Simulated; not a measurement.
# Cs4Ti: what a guessed cell relaxes into, part 4 of 4

Aim: relax a trial structure of Cs4Ti and see where it ends.

DFT PBE, scalar-relativistic, plane waves, PAW. The steps go on from the part before.

## 6. Relaxation repeated from the relaxed cell

input.yaml reads:

```yaml
crystal:
  lattice:
    - [7.7759374937, 0.0, 0.0]
    - [0.0, 7.7759374937, 0.0]
    - [0.0, 0.0, 7.7759374937]
  atoms:
    - { symbol: Cs, position: [0.0, 0.5, 0.5] }
    - { symbol: Cs, position: [0.5, 0.0, 0.5] }
    - { symbol: Cs, position: [0.5, 0.5, 0.0] }
    - { symbol: Cs, position: [0.0, 0.0, 0.0] }
    - { symbol: Ti, position: [0.5, 0.5, 0.5], spin: 2.83 }
basis:
  ecutwfc: 420
kpoints:
  mp_grid: { grid: [6, 6, 6] }
hamiltonian:
  xc: pbe
scf:
  occupations: { method: gaussian, width: 0.1 }
output:
  forces: true
  stress: true
  eigenvalues: true
  populations: true
magnetization:
  spin_polarized: true
relax:
  adjacent_minimum: "off"
  f_tol: 0.01
  max_steps: 80
  cell: { stress_tol: 0.05 }
```

Launch:

```
$ dft run input.yaml --threads 1 --pin off --max-ram 2560MiB --backend cpu --events-out ev --progress --plain --runs-dir out
```

What it wrote, cut to the lines that bear on the results:

```text
Warning: where an SCF of this run starts from atoms to list the orders of its open shells, Ti (site 4, from 0) starts with 2.00 μB on its 3d shell, in the place of the 2.83 μB that the deck gives it: its open shells can hold no more by Hund's first rule. To start from spheres of the given [...]
Warning: RAYON_NUM_THREADS=1 ignored (pool sized by the plan → 1); use --threads N
[...]
Pseudopotentials: kind: paw
Pseudopotential: Cs, paw, valence charge 9, recommended cutoff 420 eV (normal), Cs.paw
Pseudopotential: Ti, paw, valence charge 12, recommended cutoff 420 eV (normal), Ti.paw
[...]
  cell:  # Å, volume = 470.1736 Å³
    - [7.7759374937, 0.0, 0.0]
    - [0.0, 7.7759374937, 0.0]
    - [0.0, 0.0, 7.7759374937]
  atoms:
    - { symbol: Cs, position: [0.0, 0.5, 0.5] }
    - { symbol: Cs, position: [0.5, 0.0, 0.5] }
    - { symbol: Cs, position: [0.5, 0.5, 0.0] }
    - { symbol: Cs, position: [0.0, 0.0, 0.0] }
    - { symbol: Ti, position: [0.5, 0.5, 0.5] }
--- Löwdin populations: 5 sites ---
  site symbol       q [e]    m [muB]
     0     Cs      8.7873     0.2398
     1     Cs      8.7873     0.2398
     2     Cs      8.7873     0.2398
     3     Cs      8.9533    -0.1302
     4     Ti     12.1736     2.9952
  spilling = 0.010651 (of n_electrons = 48.000000)
```

Wall time 99 s (1 thread of Arm Neoverse V2, shared host); peak memory 0.93 GiB.

Relaxation path:

```
step  E - E(step 1) (eV/cell)  largest force component (eV/Å)  pressure (GPa)  volume (Å³)
   1                   0.0000                          0.0000            0.01       470.17
   2                   0.0000                          0.0000            0.01       470.17
```

Step 1 is the start. Step 2 repeats the geometry before it on a plane-wave basis chosen anew for that cell, so its energy need not be comparable with the rows above.

|  | before | after | change |
| --- | --- | --- | --- |
| a (Å) | 7.776 | 7.776 | 0.0 % |
| b (Å) | 7.776 | 7.776 | 0.0 % |
| c (Å) | 7.776 | 7.776 | 0.0 % |
| volume (Å³/atom) | 94.03 | 94.03 | 0.0 % |
| shortest distance (Å) | 3.888 | 3.888 | 0.0 % |
| space group (0.01 Å) | Pm-3m | Pm-3m | same |

The run keeps the 48 symmetry operations of the start, so it could not have lowered the symmetry.

Site by site:

```csv
atom,moment in the atom's sphere (μB),Löwdin electrons
Cs1,0.07,8.79
Cs2,0.07,8.79
Cs3,0.07,8.79
Cs4,-0.02,8.95
Ti5,2.57,12.17
```

The Löwdin counts miss 0.51 of the 48 electrons, which the atomic orbitals do not span, so they are no charges.

## 7. Changed: preconditioner none

Changes to input.yaml since step 6:

```diff
@@ -19,7 +19,7 @@
   occupations: { method: gaussian, width: 0.1 }
+  mixing: { preconditioner: none }
 output:
   forces: true
+  eigenvalues: true
   stress: true
-  eigenvalues: true
-  populations: true
 magnetization:
```

Launch:

```
$ dft run input.yaml --threads 1 --pin off --max-ram 2560MiB --backend cpu --events-out ev --progress --plain --runs-dir out
```

What it wrote:

```text
Warning: where an SCF of this run starts from atoms to list the orders of its open shells, Ti (site 4, from 0) starts with 2.00 μB on its 3d shell, in the place of the 2.83 μB that the deck gives it: its open shells can hold no more by Hund's first rule. To start from spheres of the given moment, type scf.initial_density.shell_occupations: []
Warning: RAYON_NUM_THREADS=1 ignored (pool sized by the plan → 1); use --threads N
[... 9 set-up lines as earlier in the session ...]
Crystal: 5 atoms, lattice volume = 470.174 Å³
Basis set: ecut = 420 eV, 9093 PW (Γ), exchange–correlation on 108×108×108 points (8 copies of the dense FFT grid, shifted against one another)
Bands: 31, of which v1, the nominal top of the filled ones, is band 24 counted from 1 (23 counted from 0)
[... 1 set-up line as earlier in the session ...]
Space group: Pm-3m (ITA 221), of the structure as read, at distance tolerance 7.8e-5 Å
Magnetic group: BNS 221.92 (UNI 1594), of the structure as read, at distance tolerance 7.8e-5 Å
k-points: 20 of 216
[... 6 set-up lines as earlier in the session ...]
Starting moments: Σ|m| = 2.83 μB on 1 of 5 sites
[... 2 set-up lines as earlier in the session ...]
iter 1 solved again at ethr=9.81e-4 eV; its pass at ethr=3.10e-3 eV (dr2=4.71e-1 eV) is discarded
SCF iter   1: F=—  HF=-25178.778698 eV  |F-HF|=—  |Δ(HF+E_count)|=         —  Δρ=6.59e-3 (↑6.59e-3 ↓3.85e-3)  dr2=5.09e-1  dr2_m=4.06e-2  M=3.043 μB ∫|m|=3.043 μB  β_m=0.30  ethr=9.81e-4  ⟨swp⟩=1.0  Hψ=7870  notcnv=0
Mixer restart at iter 1: flushing history
SCF iter   2: F=—  HF=-25178.572556 eV  |F-HF|=—  |Δ(HF+E_count)|=   2.06e-1  Δρ=7.39e-3 (↑7.39e-3 ↓2.41e-3)  dr2=1.92e-1  dr2_m=8.74e-2  M=3.286 μB ∫|m|=3.286 μB  β_m=0.33  ethr=9.81e-4  ⟨swp⟩=3.5  Hψ=2903  notcnv=0  defer=4
SCF iter   3: F=—  HF=-25179.014475 eV  |F-HF|=—  |Δ(HF+E_count)|=         —  Δρ=8.10e-3 (↑8.10e-3 ↓2.15e-3)  dr2=1.60e-1  dr2_m=7.64e-2  M=3.249 μB ∫|m|=3.251 μB  β_m=1.00  ethr=3.99e-4  ⟨swp⟩=3.2  Hψ=2199  notcnv=0  defer=17
Mixer restart at iter 3: flushing history
SCF iter   4: F=—  HF=-25179.046703 eV  |F-HF|=—  |Δ(HF+E_count)|=   3.22e-2  Δρ=1.98e-2 (↑1.98e-2 ↓1.34e-3)  dr2=4.79e0  dr2_m=3.93e-1  M=4.055 μB ∫|m|=4.076 μB  β_m=0.33  ethr=1.04e-4  ⟨swp⟩=4.1  Hψ=3715  notcnv=0  defer=43
SCF iter   5: F=—  HF=-25178.509464 eV  |F-HF|=—  |Δ(HF+E_count)|=   5.37e-1  Δρ=2.62e-2 (↑2.62e-2 ↓2.66e-3)  dr2=9.47e0  dr2_m=6.34e-1  M=3.542 μB ∫|m|=3.547 μB  β_m=0.17  ethr=1.04e-4  ⟨swp⟩=5.5  Hψ=5210  notcnv=0  defer=42
SCF iter   6: F=—  HF=-25179.157106 eV  |F-HF|=—  |Δ(HF+E_count)|=   6.48e-1  Δρ=3.94e-3 (↑3.94e-3 ↓1.04e-3)  dr2=1.91e-1  dr2_m=1.23e-2  M=3.727 μB ∫|m|=3.749 μB  β_m=0.21  ethr=1.04e-4  ⟨swp⟩=4.7  Hψ=3663  notcnv=0  defer=45
SCF iter   7: F=—  HF=-25179.137544 eV  |F-HF|=—  |Δ(HF+E_count)|=   1.96e-2  Δρ=9.49e-4 (↑9.49e-4 ↓6.32e-4)  dr2=4.44e-3  dr2_m=2.25e-3  M=3.795 μB ∫|m|=3.821 μB  β_m=0.61  ethr=1.04e-4  ⟨swp⟩=3.5  Hψ=2790  notcnv=0  defer=39
SCF iter   8: F=—  HF=-25179.155604 eV  |F-HF|=—  |Δ(HF+E_count)|=   1.81e-2  Δρ=5.22e-4 (↑5.22e-4 ↓2.07e-4)  dr2=3.13e-3  dr2_m=4.36e-4  M=3.907 μB ∫|m|=3.947 μB  β_m=0.48  ethr=9.25e-6  ⟨swp⟩=2.7  Hψ=2458  notcnv=0  defer=42
SCF iter   9: F=—  HF=-25179.157332 eV  |F-HF|=—  |Δ(HF+E_count)|=   1.73e-3  Δρ=4.19e-4 (↑4.19e-4 ↓1.26e-4)  dr2=4.04e-4  dr2_m=2.46e-4  M=3.931 μB ∫|m|=3.977 μB  β_m=0.74  ethr=6.52e-6  ⟨swp⟩=2.0  Hψ=1443  notcnv=0  defer=45
SCF iter  10: F=—  HF=-25179.158520 eV  |F-HF|=—  |Δ(HF+E_count)|=   1.19e-3  Δρ=5.35e-4 (↑5.35e-4 ↓5.62e-5)  dr2=2.74e-3  dr2_m=3.17e-4  M=3.960 μB ∫|m|=4.016 μB  β_m=0.87  ethr=8.43e-7  ⟨swp⟩=3.6  Hψ=2632  notcnv=0  defer=45  recentre
SCF iter  11: F=—  HF=-25179.159028 eV  |F-HF|=—  |Δ(HF+E_count)|=   5.08e-4  Δρ=3.73e-4 (↑3.73e-4 ↓2.69e-5)  dr2=1.78e-3  dr2_m=1.46e-4  M=3.974 μB ∫|m|=4.036 μB  β_m=0.93  ethr=8.43e-7  ⟨swp⟩=2.6  Hψ=1655  notcnv=0  defer=46
SCF iter  12: F=—  HF=-25179.159237 eV  |F-HF|=—  |Δ(HF+E_count)|=   2.09e-4  Δρ=2.03e-4 (↑2.03e-4 ↓1.43e-5)  dr2=5.16e-4  dr2_m=4.34e-5  M=3.983 μB ∫|m|=4.046 μB  β_m=0.97  ethr=8.43e-7  ⟨swp⟩=2.0  Hψ=1399  notcnv=0  defer=46
SCF iter  13: F=—  HF=-25179.159352 eV  |F-HF|=—  |Δ(HF+E_count)|=   1.15e-4  Δρ=2.39e-5 (↑2.39e-5 ↓6.44e-6)  dr2=7.45e-6  dr2_m=8.16e-7  M=3.997 μB ∫|m|=4.059 μB  β_m=0.97  ethr=8.43e-7  ⟨swp⟩=2.0  Hψ=1422  notcnv=0  defer=46
SCF iter  14: F=—  HF=-25179.159338 eV  |F-HF|=—  |Δ(HF+E_count)|=   1.40e-5  Δρ=3.77e-6 (↑3.77e-6 ↓2.24e-6)  dr2=1.43e-7  dr2_m=2.79e-8  M=3.996 μB ∫|m|=4.057 μB  β_m=0.99  ethr=1.55e-8  ⟨swp⟩=3.6  Hψ=2284  notcnv=0  defer=46
SCF iter  15: F=—  HF=-25179.159339 eV  |F-HF|=—  |Δ(HF+E_count)|=   7.62e-7  Δρ=2.16e-6 (↑2.16e-6 ↓1.08e-6)  dr2=5.97e-8  dr2_m=8.79e-9  M=3.997 μB ∫|m|=4.058 μB  β_m=0.97  ethr=2.98e-10  ⟨swp⟩=3.0  Hψ=2354  notcnv=0  defer=46
SCF iter  16: F=—  HF=-25179.159339 eV  |F-HF|=—  |Δ(HF+E_count)|=   1.80e-7  Δρ=9.91e-7 (↑9.91e-7 ↓4.16e-7)  dr2=1.23e-8  dr2_m=1.56e-9  M=3.997 μB ∫|m|=4.058 μB  β_m=0.94  ethr=1.24e-10  ⟨swp⟩=3.0  Hψ=2039  notcnv=0  defer=46
iter 17 did not close the SCF: its close was put off until two iterations running show no level that it waits for move by more than its bar (scf_convergence_deferred on its scf_iter line)
SCF iter  17: F=-25179.159339 eV  HF=-25179.159339 eV  |F-HF|=2.98e-10  |Δ(HF+E_count)|=   2.70e-8  Δρ=2.75e-7 (↑2.75e-7 ↓1.08e-7)  dr2=1.26e-9  dr2_m=1.07e-10  M=3.997 μB ∫|m|=4.057 μB  β_m=0.95  ethr=2.57e-11  ⟨swp⟩=8.2  Hψ=6126  notcnv=0
iter 18 did not close the SCF: its close was put off until two iterations running show no level that it waits for move by more than its bar (scf_convergence_deferred on its scf_iter line)
SCF iter  18: F=-25179.159339 eV  HF=-25179.159339 eV  |F-HF|=2.91e-11  |Δ(HF+E_count)|=   1.26e-9  Δρ=6.82e-8 (↑6.82e-8 ↓1.94e-8)  dr2=8.24e-11  dr2_m=5.64e-12  M=3.997 μB ∫|m|=4.057 μB  β_m=0.97  ethr=2.63e-12  ⟨swp⟩=1.0  Hψ=3497  notcnv=0
SCF iter  19: F=-25179.159339 eV  HF=-25179.159339 eV  |F-HF|=1.46e-11  |Δ(HF+E_count)|=  5.09e-11  Δρ=2.68e-8 (↑2.68e-8 ↓5.53e-9)  dr2=6.05e-12  dr2_m=7.97e-13  M=3.997 μB ∫|m|=4.057 μB  ethr=1.00e-12  ⟨swp⟩=1.0  Hψ=2792  notcnv=0
SCF 1 converged in 19 iterations: F = -25179.159339 eV  dr2 = 6.05e-12
relax step   1: F+E_penalty+E_count = -25179.15933929 eV  Δ(F+E_penalty+E_count) = +0.000e0 eV  max|allowed force component| = 1.538e-29 eV/Å  Δτ_max = 0.0000 Å  P = +0.007 GPa  Ω = 470.174 Å³  (19 SCF iters, dr2 threshold 1.00e-7 eV, accepted)
[... 1 set-up line as earlier in the session ...]
Starting moments: Σ|m| = 2.83 μB on 1 of 5 sites; this step starts from the density that it was given
[... 1 set-up line as earlier in the session ...]
iter 1 solved again at ethr=1.18e-6 eV; its pass at ethr=3.10e-3 eV (dr2=5.64e-4 eV) is discarded
SCF iter   1: F=—  HF=-25179.159213 eV  |F-HF|=—  |Δ(HF+E_count)|=         —  Δρ=5.52e-7 (↑5.52e-7 ↓1.95e-7)  dr2=3.80e-9  dr2_m=3.19e-10  M=3.997 μB ∫|m|=4.057 μB  β_m=0.65  ethr=1.18e-6  ⟨swp⟩=4.4  Hψ=9762  notcnv=0
eigensolver tolerance schedule: the retry pair's looser diagonalisation over-reported the residual by 148372.81 of it (diagonalisation noise at an unbounded share of the residual, at the tolerance the schedule requests for it); recorded, not acted on — ethr = c·dr2/N_el stays at c = 1.0e-1
SCF iter   2: F=—  HF=-25179.159339 eV  |F-HF|=—  |Δ(HF+E_count)|=   1.26e-4  Δρ=4.56e-7 (↑4.56e-7 ↓1.96e-7)  dr2=9.26e-9  dr2_m=1.10e-10  M=3.997 μB ∫|m|=4.057 μB  β_m=0.30  ethr=7.93e-12  ⟨swp⟩=5.0  Hψ=3474  notcnv=0
SCF iter   3: F=—  HF=-25179.159339 eV  |F-HF|=—  |Δ(HF+E_count)|=  9.75e-10  Δρ=2.06e-7 (↑2.06e-7 ↓8.31e-8)  dr2=1.02e-9  dr2_m=3.70e-11  M=3.997 μB ∫|m|=4.057 μB  β_m=0.29  ethr=7.93e-12  ⟨swp⟩=2.1  Hψ=1435  notcnv=0
SCF iter   4: F=—  HF=-25179.159339 eV  |F-HF|=—  |Δ(HF+E_count)|=  1.09e-10  Δρ=1.38e-7 (↑1.38e-7 ↓5.31e-8)  dr2=3.26e-10  dr2_m=1.80e-11  M=3.997 μB ∫|m|=4.057 μB  β_m=0.38  ethr=2.12e-12  ⟨swp⟩=1.9  Hψ=1290  notcnv=0
SCF iter   5: F=—  HF=-25179.159339 eV  |F-HF|=—  |Δ(HF+E_count)|=  2.18e-11  Δρ=9.15e-8 (↑9.15e-8 ↓3.50e-8)  dr2=1.14e-10  dr2_m=8.24e-12  M=3.997 μB ∫|m|=4.057 μB  β_m=0.69  ethr=1.00e-12  ⟨swp⟩=1.2  Hψ=1251  notcnv=0
SCF iter   6: F=—  HF=-25179.159339 eV  |F-HF|=—  |Δ(HF+E_count)|=    0.00e0  Δρ=7.39e-8 (↑7.39e-8 ↓2.13e-8)  dr2=5.38e-11  dr2_m=6.29e-12  M=3.997 μB ∫|m|=4.057 μB  β_m=0.64  ethr=1.00e-12  ⟨swp⟩=1.0  Hψ=1240  notcnv=0
SCF iter   7: F=-25179.159339 eV  HF=-25179.159339 eV  |F-HF|=7.28e-12  |Δ(HF+E_count)|=  1.09e-11  Δρ=5.43e-8 (↑5.43e-8 ↓2.03e-8)  dr2=3.31e-11  dr2_m=3.24e-12  M=3.997 μB ∫|m|=4.057 μB  ethr=1.00e-12  ⟨swp⟩=4.4  Hψ=2868  notcnv=0
SCF 2 converged in 7 iterations: F = -25179.159339 eV  dr2 = 3.31e-11
relax step   2: F+E_penalty+E_count = -25179.15933929 eV  Δ(F+E_penalty+E_count) = +1.091e-11 eV  max|allowed force component| = 1.857e-29 eV/Å  Δτ_max = 0.0000 Å  P = +0.007 GPa  Ω = 470.174 Å³  stress off target by 6.67e-3 GPa  SCF on the basis re-selected at this cell (its energy is not comparable with the rows above)  (7 SCF iters)
basis re-selected at this cell: Δ(F+E_penalty+E_count) = +1.091e-11 eV, ΔP = +0.000 GPa vs the last step (what re-selecting the basis moved, of the pressure what is left beyond the Pulay correction that the steps carried, after the strain that the cell walked since its last selection, with what the two solves' SCF thresholds leave and, on support functions, any second-order correction that the steps lacked; it is no measure of the basis error at this ecutwfc). This SCF's stress stands 6.67e-3 GPa from its target on what of the cell is left free (relax.cell.stress_tol is 5.00e-2 GPa) and its largest allowed force component is 1.86e-29 eV/Å (relax.f_tol is 1.00e-2 eV/Å): within both
SCF converged after 7 iterations
Magnetization: 3.9971 μB (25.9986 up, 22.0014 down)
Absolute magnetization: 4.0569 μB (∫|ρ↑−ρ↓|, with the PAW one-centre terms)
Spin contamination: 0.0877 ħ² per cell (⟨S²⟩ above its minimum at these occupations)
Per-site moments (μB) at R_I (Å): [(0.0655198439789596, 1.603787108075625), (0.06551984397895849, 1.603787108075625), (0.06551984397895837, 1.603787108075625), (-0.019637334456609687, 2.2680974793996738), (2.572412129301209, 1.603787108075625)]
Free energy (F): -25179.159339 eV
Harris-Foulkes:  -25179.159339 eV  (|F-HF|=7.28e-12)
Internal energy: -25179.131768 eV  (E = F + TS)
E sigma→0 (E₀):  -25179.145554 eV
Entropy (-TS):   -0.027571 eV (-5.514 meV/atom)
Fermi energy:    2.550654 eV
--- Per-component energies (eV) ---
  E_band       = -631.105048
  E_kinetic    = 834.789139
  E_local      = -3421.145670  (includes V_loc(G=0)·N_el)
  E_nonlocal   = 135.757497
  E_hartree    = 1347.682392
  E_xc         = -786.752416
  E_vxc        = -617.132358  (∫ρ·V_xc dr)
  E_paw        = -21317.783996  (= ΣΔE_a)
  E_vpaw       = -258.738429  (= ΣTr[D̂ρ^β])
  E_aug_tail   = 0.000122  (compensation charges beyond the density's cutoff)
  E_ewald      = -1971.678836
  E_smearing   = -0.027571  (= −TS)
  E_closure    = 0.000000  (closes the sum)
  Σ components = -25179.159339   (vs F -25179.159339, Δ=0.00e0)
--- Forces (eV/Å), atoms counted from 1 ---
  atom   1  Cs     0.00000000    -0.00000000     0.00000000
  atom   2  Cs     0.00000000    -0.00000000     0.00000000
  atom   3  Cs     0.00000000    -0.00000000    -0.00000000
  atom   4  Cs    -0.00000000     0.00000000    -0.00000000
  atom   5  Ti     0.00000000    -0.00000000     0.00000000
  max |Σ_I F_I| component: 3.34e-29 eV/Å
--- Stress (GPa, compression-positive) ---
        0.006667       0.000000       0.000000
       -0.000000       0.006667       0.000000
       -0.000000       0.000000       0.006667
  P = ⅓ Tr σ = 0.0067 GPa (0.067 kbar)
--- Band table (eV; the first three rows and the last of 40) ---
  k-point 0 ↑: bands = ["-55.0581", "-31.3800", "-31.3800", "-31.3800", "-21.4475", "-20.8472", "-20.8411", "-20.8411", "-8.2478", "-8.2478", "-8.2478", "-7.7340", "-7.7340", "-7.7340", "-7.6877", "-7.6877", "-7.6877", "-7.6300", "-7.6300", "-7.6300", "0.0269", "1.9111", "2.0690", "2.0690", "2.0690", "2.5852", "2.5852", "3.1335", "3.1335", "3.5063", "3.5063"]
  k-point 1 ↑: bands = ["-55.0581", "-31.3800", "-31.3800", "-31.3800", "-21.4475", "-20.8468", "-20.8414", "-20.8411", "-8.2474", "-8.2474", "-8.2474", "-7.7308", "-7.7308", "-7.7299", "-7.6888", "-7.6888", "-7.6881", "-7.6387", "-7.6328", "-7.6328", "0.1064", "1.9261", "2.0745", "2.0913", "2.0913", "2.5520", "2.6073", "3.0398", "3.1907", "3.4477", "3.4477"]
  k-point 2 ↑: bands = ["-55.0581", "-31.3800", "-31.3800", "-31.3800", "-21.4475", "-20.8459", "-20.8423", "-20.8411", "-8.2466", "-8.2466", "-8.2465", "-7.7233", "-7.7233", "-7.7176", "-7.6919", "-7.6919", "-7.6887", "-7.6600", "-7.6386", "-7.6386", "0.2979", "1.8119", "2.0857", "2.1397", "2.1397", "2.6410", "2.6452", "2.9713", "3.3385", "3.3385", "3.3512"]
  k-point 19 ↓: bands = ["-53.1525", "-29.4780", "-29.4780", "-29.4780", "-21.4461", "-20.8150", "-20.8150", "-20.8150", "-8.2557", "-8.2557", "-8.2557", "-7.7088", "-7.6957", "-7.6957", "-7.6957", "-7.6262", "-7.6262", "-7.6262", "-7.5805", "-7.5805", "2.4020", "2.6467", "2.6467", "2.6467", "2.6767", "3.4503", "3.4503", "3.4503", "4.0946", "4.0946", "4.5911"]
--- Relaxed structure (1 steps of the walk, 1 accepted, 1 SCFs on fresh bases) ---
  F+E_penalty+E_count = -25179.15933929 eV   max|allowed force component| = 1.857e-29 eV/Å   (the final SCF, on the basis selected at the relaxed cell)
  cell:  # Å, volume = 470.1736 Å³
    - [7.7759374937, 0.0, 0.0]
    - [0.0, 7.7759374937, 0.0]
    - [0.0, 0.0, 7.7759374937]
  atoms:
    - { symbol: Cs, position: [0.0, 0.5, 0.5] }
    - { symbol: Cs, position: [0.5, 0.0, 0.5] }
    - { symbol: Cs, position: [0.5, 0.5, 0.0] }
    - { symbol: Cs, position: [0.0, 0.0, 0.0] }
    - { symbol: Ti, position: [0.5, 0.5, 0.5] }
```

It took 2 min on 1 thread of Arm Neoverse V2, shared host; peak memory 0.93 GiB.

```csv
run,ending,energy change,pressure (GPa),gap (eV),abs. moment (μB),force (eV/Å),cycles,time
step 6,converged,0,0.0,0.00,4.06,0.00,-,99 s
variant,converged,0.0 meV/atom,0.0,0.00,4.06,0.00,-,2 min
```

With the changed mixing the energy agrees within 0.5 meV/atom.

## 8. What came out

This closing draws on all 4 parts. Changes of volume or cell count from the first structure of part 1.

| quantity | value |
| --- | --- |
| symmetry at the end (tolerance 0.05 Å) | space group Pm-3m (No. 221) |
| conventional cell | a = 7.776 Å, b = 7.776 Å, c = 7.776 Å, α = 90.00°, β = 90.00°, γ = 90.00° |
| volume | 94.03 Å³/atom |
| energy over the elements | +0.72 eV/atom |
| gap on the mesh | none (metal) |
| total moment | 4.00 μB/cell |

In words: The space group Pm-3m (No. 221) is kept, and the volume per atom grows by 83.8 % from the first guess. The formation energy is positive, so the separate elements lie lower. No finished test with a distortion of lower symmetry is shown, so the end may be a saddle point. Other magnetic orders were not searched.
